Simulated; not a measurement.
# K2GeS2: what a guessed cell relaxes into, part 3 of 3

The task: take a trial cell of K2GeS2 to zero force and stress.

DFT PBE, scalar-relativistic, plane waves, PAW.

## (4) Relaxation on the finer mesh

The end of the coarse run is made exact in the group found at a tolerance of 0.06 Å and reduced to its primitive cell.

Contents of input.yaml:

```yaml
crystal:
  lattice:
    - [0.0, 5.5337141953, 5.5337141953]
    - [5.5337141953, 0.0, 5.5337141953]
    - [5.5337141953, 5.5337141953, 0.0]
  atoms:
    - { symbol: K, position: [0.125, 0.125, 0.125] }
    - { symbol: K, position: [0.125, 0.125, 0.625] }
    - { symbol: K, position: [0.125, 0.625, 0.125] }
    - { symbol: K, position: [0.625, 0.125, 0.125] }
    - { symbol: Ge, position: [0.75, 0.75, 0.75] }
    - { symbol: Ge, position: [0.5, 0.5, 0.5] }
    - { symbol: S, position: [0.625, 0.625, 0.625] }
    - { symbol: S, position: [0.625, 0.625, 0.125] }
    - { symbol: S, position: [0.625, 0.125, 0.625] }
    - { symbol: S, position: [0.125, 0.625, 0.625] }
basis:
  ecutwfc: 420
kpoints:
  mp_grid: { grid: [6, 6, 6] }
hamiltonian:
  xc: pbe
scf:
  occupations: { method: gaussian, width: 0.02 }
output:
  forces: true
  stress: true
  eigenvalues: true
relax:
  adjacent_minimum: "off"
  f_tol: 0.01
  max_steps: 80
  cell: { stress_tol: 0.05 }
```

Command:

```console
$ dft run input.yaml --threads 1 --pin off --max-ram 2560MiB --backend cpu --events-out ev --progress --plain --runs-dir out
```

The log of the run (excerpt; [...] marks lines left out):

```text
Warning: RAYON_NUM_THREADS=1 ignored (pool sized by the plan → 1); use --threads N
[...]
Pseudopotentials: kind: paw
Pseudopotential: K, paw, valence charge 9, recommended cutoff 420 eV (normal), K.paw
Pseudopotential: Ge, paw, valence charge 14, recommended cutoff 420 eV (normal), Ge.paw
Pseudopotential: S, paw, valence charge 6, recommended cutoff 420 eV (normal), S.paw
Functional definition: PBE
[...]
Crystal: 10 atoms, lattice volume = 338.907 Å³
[...]
    - [5.5337141953, 5.5337141953, 0.0]
  atoms:
    - { symbol: K, position: [0.125, 0.125, 0.125] }
    - { symbol: K, position: [0.125, 0.125, 0.625] }
    - { symbol: K, position: [0.125, 0.625, 0.125] }
    - { symbol: K, position: [0.625, 0.125, 0.125] }
    - { symbol: Ge, position: [0.75, 0.75, 0.75] }
    - { symbol: Ge, position: [0.5, 0.5, 0.5] }
    - { symbol: S, position: [0.625, 0.625, 0.625] }
    - { symbol: S, position: [0.625, 0.625, 0.125] }
    - { symbol: S, position: [0.625, 0.125, 0.625] }
    - { symbol: S, position: [0.125, 0.625, 0.625] }
```

Wall time 41 s (1 thread of Intel Xeon Platinum 8259CL at 2.50GHz (Skylake/Cascade Lake), shared host); peak memory 0.72 GiB.

Step by step:

```csv
step,energy from step 1 (eV/cell),largest force component (eV/Å),pressure (GPa),volume (Å³)
1,0.0000,0.0000,-0.01,338.91
2,0.0000,0.0000,-0.01,338.91
```

Step 1 is the start. Step 2 repeats the geometry before it on a plane-wave basis chosen anew for that cell, so its energy need not be comparable with the rows above.

Lengths and angles in the start's conventional setting:

|  | before | after | change |
| --- | --- | --- | --- |
| a (Å) | 11.067 | 11.067 | 0.0 % |
| b (Å) | 11.067 | 11.067 | 0.0 % |
| c (Å) | 11.067 | 11.067 | 0.0 % |
| volume (Å³/atom) | 33.89 | 33.89 | 0.0 % |
| shortest distance (Å) | 2.396 | 2.396 | 0.0 % |
| space group (0.01 Å) | Fd-3m | Fd-3m | same |

The run keeps the 48 symmetry operations of the start, so it could not have lowered the symmetry.

## (5) Variant: occupations.method tetrahedron_uncorrected, width left out

input.yaml, as its differences from that of step 4:

```diff
@@ -23,11 +23,6 @@
 scf:
-  occupations: { method: gaussian, width: 0.02 }
+  occupations: { method: tetrahedron_uncorrected }
 output:
   forces: true
+  eigenvalues: true
   stress: true
-  eigenvalues: true
-relax:
-  adjacent_minimum: "off"
-  f_tol: 0.01
-  max_steps: 80
-  cell: { stress_tol: 0.05 }
```

Command:

```console
$ dft run input.yaml --threads 1 --pin off --max-ram 2560MiB --backend cpu --events-out ev --progress --plain --runs-dir out
```

The log of the run (excerpt; [...] marks lines left out):

```text
Warning: RAYON_NUM_THREADS=1 ignored (pool sized by the plan → 1); use --threads N
[...]
Pseudopotentials: kind: paw
Pseudopotential: K, paw, valence charge 9, recommended cutoff 420 eV (normal), K.paw
Pseudopotential: Ge, paw, valence charge 14, recommended cutoff 420 eV (normal), Ge.paw
Pseudopotential: S, paw, valence charge 6, recommended cutoff 420 eV (normal), S.paw
Functional definition: PBE
[...]
Crystal: 10 atoms, lattice volume = 338.907 Å³
[...]
  atom   5  Ge    -0.00000000     0.00000000     0.00000000
  atom   6  Ge    -0.00000000     0.00000000    -0.00000000
  atom   7  S      0.00000000    -0.00000000    -0.00000000
  atom   8  S      0.00000000    -0.00000000     0.00000000
[...]
--- Stress (GPa, compression-positive) ---
       -0.019486       0.000000      -0.000000
        0.000000      -0.019486       0.000000
        0.000000       0.000000      -0.019486
  P = ⅓ Tr σ = -0.0195 GPa (-0.195 kbar)
--- Band table (eV; the first three rows and the last of 16) ---
[...]
```

Wall time 22 s (1 thread of Intel Xeon Platinum 8259CL at 2.50GHz (Skylake/Cascade Lake), shared host); peak memory 0.71 GiB.

```
    run     ending       energy change  pressure (GPa)  gap (eV)  force (eV/Å)  cycles  time
 step 4  converged                   0             0.0      0.03          0.00       -  41 s
variant  converged  0.0 meV/atom (σ→0)             0.0      0.02          0.00      10  22 s
```

Changing the smearing hardly moves the energy: 0.0 meV/atom.

## (6) Relaxation repeated from the relaxed cell

input.yaml, as its differences from that of step 4:

```diff
@@ -23,3 +23,3 @@
 scf:
-  occupations: { method: gaussian, width: 0.02 }
+  occupations: { method: gaussian, width: 0.1 }
 output:
```

Command:

```console
$ dft run input.yaml --threads 1 --pin off --max-ram 2560MiB --backend cpu --events-out ev --progress --plain --runs-dir out
```

The log of the run (excerpt; [...] marks lines left out):

```text
Warning: RAYON_NUM_THREADS=1 ignored (pool sized by the plan → 1); use --threads N
[...]
Pseudopotentials: kind: paw
Pseudopotential: K, paw, valence charge 9, recommended cutoff 420 eV (normal), K.paw
Pseudopotential: Ge, paw, valence charge 14, recommended cutoff 420 eV (normal), Ge.paw
Pseudopotential: S, paw, valence charge 6, recommended cutoff 420 eV (normal), S.paw
Functional definition: PBE
[...]
Crystal: 10 atoms, lattice volume = 338.907 Å³
[...]
    - [5.5337141953, 5.5337141953, 0.0]
  atoms:
    - { symbol: K, position: [0.125, 0.125, 0.125] }
    - { symbol: K, position: [0.125, 0.125, 0.625] }
    - { symbol: K, position: [0.125, 0.625, 0.125] }
    - { symbol: K, position: [0.625, 0.125, 0.125] }
    - { symbol: Ge, position: [0.75, 0.75, 0.75] }
    - { symbol: Ge, position: [0.5, 0.5, 0.5] }
    - { symbol: S, position: [0.625, 0.625, 0.625] }
    - { symbol: S, position: [0.625, 0.625, 0.125] }
    - { symbol: S, position: [0.625, 0.125, 0.625] }
    - { symbol: S, position: [0.125, 0.625, 0.625] }
```

Run time: 41 s. Hardware: 1 thread of Intel Xeon Platinum 8259CL at 2.50GHz (Skylake/Cascade Lake), shared host; peak memory 0.74 GiB.

The steps of the relaxation:

```
step  energy from step 1 (eV/cell)  largest force component (eV/Å)  pressure (GPa)  volume (Å³)
   1                        0.0000                          0.0000            0.01       338.91
   2                        0.0000                          0.0000            0.01       338.91
```

Step 1 is the start. Step 2 repeats the geometry before it on a plane-wave basis chosen anew for that cell, so its energy need not be comparable with the rows above.

Lengths and angles in the start's conventional setting:

|  | before | after | change |
| --- | --- | --- | --- |
| a (Å) | 11.067 | 11.067 | 0.0 % |
| b (Å) | 11.067 | 11.067 | 0.0 % |
| c (Å) | 11.067 | 11.067 | 0.0 % |
| volume (Å³/atom) | 33.89 | 33.89 | 0.0 % |
| shortest distance (Å) | 2.396 | 2.396 | 0.0 % |
| space group (0.01 Å) | Fd-3m | Fd-3m | same |

Forces and stress were held to the start's 48 operations: a distortion of lower symmetry was not tested.

## (7) A run with other settings

input.yaml, as its differences from that of step 6:

```diff
@@ -22,12 +22,9 @@
   xc: pbe
+  hubbard: { sites: [{ species: K, l: p, u_eff: 40.0 }] }
 scf:
   occupations: { method: gaussian, width: 0.1 }
+  max_iter: 75
 output:
   forces: true
+  eigenvalues: true
   stress: true
-  eigenvalues: true
-relax:
-  adjacent_minimum: "off"
-  f_tol: 0.01
-  max_steps: 80
-  cell: { stress_tol: 0.05 }
```

Command:

```console
$ dft run input.yaml --threads 1 --pin off --max-ram 2560MiB --backend cpu --events-out ev --progress --plain --runs-dir out
```

The log of the run (excerpt; [...] marks lines left out):

```text
Warning: RAYON_NUM_THREADS=1 ignored (pool sized by the plan → 1); use --threads N
K: projections on atomic orbitals take those of the free atom [Ne] 3s2 3p6 4s1, of charge +0.00 (hamiltonian.pseudopotentials.projection_atoms); the dataset's partial waves leave at most 2.3e-7 of an orbital's norm unspanned inside its sphere
[...]
  atom   5  Ge    -0.00000000     0.00000000    -0.00000000
  atom   6  Ge    -0.00000000     0.00000000     0.00000000
  atom   7  S      0.00000000    -0.00000000    -0.00000000
  atom   8  S      0.00000000    -0.00000000     0.00000000
[...]
--- Stress (GPa, compression-positive) ---
        5.581229       0.000000       0.000000
       -0.000000       5.581229      -0.000000
        0.000000       0.000000       5.581229
  P = ⅓ Tr σ = 5.5812 GPa (55.812 kbar)
--- Band table (eV; the first three rows and the last of 16) ---
[...]
Occupation matrices written to <dir>
```

It took 35 s on 1 thread of Intel Xeon Platinum 8259CL at 2.50GHz (Skylake/Cascade Lake), shared host; peak memory 0.88 GiB.

## (8) A look at that input

This run ends as converged, with warnings (filled band counts differ across k points). That alone doesn't make the input a sound one.

Look at the input: hamiltonian.hubbard.sites is [{species: K, l: p, u_eff: 40.0}]. A U of this value distorts the shell's occupations and the levels near the Fermi energy.

The way back: delete hamiltonian.hubbard.sites.

```
    run     ending                                        energy change  pressure (GPa)  gap (eV)  force (eV/Å)  cycles  time
 step 6  converged                                                    0             0.0      0.07          0.00       -  41 s
altered  converged  +1.97 eV/atom (U changed: no physical gain or loss)             5.6      0.00          0.00      11  35 s
```

Changing the Hubbard U moves the energy by +1.97 eV/atom, and the pressure goes from 0.0 to 5.6 GPa and the gap on the mesh closes (it was 0.07 eV). The U term adds an energy of its own, so the shift says nothing about which run is better.

## (9) Results

The summary covers parts 1 to 3. Changes of volume or cell count from the first structure of part 1.

| quantity | value |
| --- | --- |
| symmetry at the end (tolerance 0.02 Å) | space group Fd-3m (No. 227) |
| conventional cell | a = 11.067 Å, b = 11.067 Å, c = 11.067 Å, α = 90.00°, β = 90.00°, γ = 90.00° |
| volume | 33.89 Å³/atom |
| energy over the elements | -0.46 eV/atom |
| gap on the mesh | 0.07 eV |

**Reading.** The space group Fd-3m (No. 227) is kept, and the volume per atom grows by 82.6 % from the first guess. It lies below the elements, which doesn't yet make it stable: competing phases were not computed in this session. No finished test with a distortion of lower symmetry is shown, so the end may be a saddle point.
